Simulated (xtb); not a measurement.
**C2H3BrFN (SMILES [H]/N=C(\Br)CF) at GFN0-xTB**

Aim: the energy change on altering one bond length of C2H3BrFN at GFN0-xTB, from 2 runs. 

Program for the calculation: xtb 6.7.1.

2 further runs of the same task are left out: 2 set aside as unsound or not needed.

### Step 1. Starting point

C2H3BrFN has 8 atoms, charge 0, and is taken as a singlet. As SMILES, `[H]/N=C(\Br)CF`. Geometry: optimised at GFN2-xTB. This is one conformer, not always the lowest.

Bond lengths: N1–C2 1.233 Å, C2–Br3 1.962 Å, C2–C4 1.496 Å, C4–F5 1.362 Å, N1–H6 1.012 Å, C4–H7 1.098 Å, C4–H8 1.095 Å. Angles: N1–C2–Br3 125.2°, N1–C2–C4 121.7°, Br3–C2–C4 113.0°, C2–C4–F5 112.0°, C2–N1–H6 119.9°, C2–C4–H7 109.3°, C2–C4–H8 109.8°, F5–C4–H7 107.3°, F5–C4–H8 108.3°, H7–C4–H8 110.1°.

### Step 2. Energy and gradient at GFN0-xTB

The input, coord:

```
$coord
     -2.226634057029     -0.487624929198      1.850166597933  n
     -0.201204809667      0.193360556524      0.920111429533  c
      2.481809444815      2.000643599511      2.729866234290  br
      0.477511114979     -0.397350822499     -1.760793890595  c
      1.822304475951      1.503547362976     -2.857432196333  f
     -2.601780597563     -0.122990935095      3.689316092559  h
      1.664706986336     -2.099215493623     -1.807574060810  h
     -1.242670671471     -0.698272700310     -2.869295896944  h
$end
```

Started as:

```bash
xtb --grad --chrg 0 --gfn 0 --parallel 1 -- coord | tee run.log
```

What it wrote:

```text
* xtb version 6.7.1
   ID    Z sym.   atoms
    1    7 n      1
    2    6 c      2, 4
    3   35 br     3
    4    9 f      5
    5    1 h      6-8

           -------------------------------------------------
          |                Calculation Setup                |
           -------------------------------------------------

          program call               : xtb --grad --chrg 0 --gfn 0 --parallel 1 -- coord
          coordinate file            : coord
          omp threads                :                     1

           -------------------------------------------------
          |                 G F N 0 - x T B                 |
           -------------------------------------------------

      * Hamiltonian:
        H0-scaling (s, p, d)           2.000000    2.486800    2.270000
        zeta-weighting                 1.000000
      * Dispersion:
        s8                             2.850000
        a1                             0.800000
        a2                             4.600000
        s9                             0.000000
      * Repulsion:
        kExp                           1.500000
        rExp                           1.000000
      * Coulomb:
        alpha                          0.000000
        third order                    atomic
        anisotropic                    false
      * Polar bond correction:
        rad-shift                      0.053700
        strength                      -0.012900
        en-exp                         3.484700
        en-scale                       0.509700

          ...................................................
          :                      SETUP                      :
          :.................................................:
          :  # basis functions                  32          :
          :  # atomic orbitals                  31          :
          :  # shells                           17          :
          :  # electrons                        30          :
          :  electronic temp.          300.0000000     K    :
          :  accuracy                    1.0000000          :
          :  -> integral cutoff          0.2500000E+02      :
          :  -> integral neglect         0.1000000E-07      :
          ...................................................
  Checking positiv definite overlap ...  done.

         #    Occupation            Energy/Eh            Energy/eV
      -------------------------------------------------------------
         1        2.0000           -0.8167861             -22.2259
       ...           ...                  ...                  ...
         9        2.0000           -0.4918046             -13.3827
        10        2.0000           -0.4773012             -12.9880
        11        2.0000           -0.4432735             -12.0621
        12        2.0000           -0.4326284             -11.7724
        13        2.0000           -0.4278621             -11.6427
        14        2.0000           -0.4247811             -11.5589
        15        2.0000           -0.4212287             -11.4622 (HOMO)
        16                         -0.2777720              -7.5586 (LUMO)
        17                         -0.2448545              -6.6628
        18                         -0.1450269              -3.9464
        19                         -0.1271784              -3.4607
        20                         -0.0898187              -2.4441
       ...                                ...                  ...
        31                          0.5496520              14.9568
      -------------------------------------------------------------
                  HL-Gap            0.1434567 Eh            3.9037 eV
             Fermi-level            0.0000000 Eh            0.0000 eV

 EHT (total)                   0 d,  0 h,  0 min,  0.001 sec
 EHT setup                      ...        0 min,  0.000 sec (  2.379%)
 Coordination number            ...        0 min,  0.000 sec (  1.257%)
 EEQ model density              ...        0 min,  0.000 sec (  1.296%)
 D4 Dispersion                  ...        0 min,  0.000 sec (  5.627%)
 Integral evaluation            ...        0 min,  0.000 sec ( 25.621%)
 Cholesky factorization         ...        0 min,  0.000 sec (  1.909%)
 Zeroth order Hamiltonian       ...        0 min,  0.000 sec ( 16.733%)
 Gradient calculation           ...        0 min,  0.001 sec ( 40.382%)

         :::::::::::::::::::::::::::::::::::::::::::::::::::::
         ::                     SUMMARY                     ::
         :::::::::::::::::::::::::::::::::::::::::::::::::::::
         :: total energy             -16.328748967149 Eh    ::
         :: gradient norm              0.041645346246 Eh/a0 ::
         :: HOMO-LUMO gap              3.903655032876 eV    ::
         ::.................................................::
         :: H0 energy                -16.344294494142 Eh    ::
         :: repulsion energy           0.140148001556 Eh    ::
         :: electrostat energy        -0.100248847055 Eh    ::
         :: -> Gsolv                   0.000000000000 Eh    ::
         ::    -> Gsasa                0.000000000000 Eh    ::
         ::    -> Gshift               0.000000000000 Eh    ::
         :: dispersion energy         -0.001979012211 Eh    ::
         :: short-range corr.         -0.022374615297 Eh    ::
         :: add. restraining           0.000000000000 Eh    ::
         :: total charge              -0.000000000000 e     ::
         :::::::::::::::::::::::::::::::::::::::::::::::::::::

           -------------------------------------------------
          |                Property Printout                |
           -------------------------------------------------

    * Orbital Energies and Occupations

         #    Occupation            Energy/Eh            Energy/eV
      -------------------------------------------------------------
         1        2.0000           -0.8167861             -22.2259
       ...           ...                  ...                  ...
         3        2.0000           -0.7060160             -19.2117
         4        2.0000           -0.6161846             -16.7672
         5        2.0000           -0.5835261             -15.8786
         6        2.0000           -0.5497649             -14.9599
         7        2.0000           -0.5318249             -14.4717
         8        2.0000           -0.5162566             -14.0481
         9        2.0000           -0.4918046             -13.3827
        10        2.0000           -0.4773012             -12.9880
        11        2.0000           -0.4432735             -12.0621
        12        2.0000           -0.4326284             -11.7724
        13        2.0000           -0.4278621             -11.6427
        14        2.0000           -0.4247811             -11.5589
        15        2.0000           -0.4212287             -11.4622 (HOMO)
        16                         -0.2777720              -7.5586 (LUMO)
        17                         -0.2448545              -6.6628
        18                         -0.1450269              -3.9464
        19                         -0.1271784              -3.4607
        20                         -0.0898187              -2.4441
        21                         -0.0435784              -1.1858
        22                         -0.0415735              -1.1313
        23                         -0.0342146              -0.9310
        24                         -0.0094521              -0.2572
        25                          0.0324793               0.8838
        26                          0.1044548               2.8424
       ...                                ...                  ...
        31                          0.5496520              14.9568
      -------------------------------------------------------------
                  HL-Gap            0.1434567 Eh            3.9037 eV
             Fermi-level            0.0000000 Eh            0.0000 eV

     #   Z          covCN         q      C6AA      α(0)
     1   7          1.823    -0.916    50.853    10.606
     2   6          2.802     0.510    19.664     7.241
     3  35          1.014    -0.199   186.106    22.010
     4   6          3.668     0.091    21.580     6.735
     5   9          0.787    -0.203    11.315     3.875
     6   1          0.860     0.473     0.367     0.949
     7   1          0.923     0.105     1.736     2.060
     8   1          0.924     0.139     1.470     1.896

 Mol. C6AA /au·bohr⁶  :       1309.944171
 Mol. C8AA /au·bohr⁸  :      46163.326742
 Mol. α(0) /au        :         55.373155

Wiberg/Mayer (AO) data.
largest (>0.10) Wiberg bond orders for each atom

 ---------------------------------------------------------------------------
     #   Z sym  total        # sym  WBO       # sym  WBO       # sym  WBO
 ---------------------------------------------------------------------------
     1   7      3.041 --     2      1.865     6      0.959     3      0.172
     2   6      3.844 --     1      1.865     4      0.983     3      0.970
     3  35      1.218 --     2      0.970     1      0.172
     4   6      3.869 --     2      0.983     8      0.962     7      0.952
                             5      0.906
     5   9      1.011 --     4      0.906
     6   1      0.991 --     1      0.959
     7   1      1.008 --     4      0.952
     8   1      1.007 --     4      0.962
 ---------------------------------------------------------------------------

Topologies differ in total number of bonds
Writing topology from bond orders to xtbtopo.mol

 dipole moment from electron density (au)
     X       Y       Z
  -0.0072  -0.5395   0.0486  total (Debye):    1.377

           -------------------------------------------------
          | TOTAL ENERGY              -16.328748967149 Eh   |
          | GRADIENT NORM               0.041645346246 Eh/α |
          | HOMO-LUMO GAP               3.903655032876 eV   |
           -------------------------------------------------

------------------------------------------------------------------------
------------------------------------------------------------------------
 total:
 * wall-time:     0 d,  0 h,  0 min,  0.009 sec
 *  cpu-time:     0 d,  0 h,  0 min,  0.009 sec
 * ratio c/w:     1.000 speedup
 SCF:
 * wall-time:     0 d,  0 h,  0 min,  0.002 sec
 *  cpu-time:     0 d,  0 h,  0 min,  0.002 sec
 * ratio c/w:     0.999 speedup
```

Standard error:

```text
normal termination of xtb
```

Run time: 0.022 s. Hardware: 1 thread of Arm Neoverse V1, shared host.

[end of part 1 of 2]
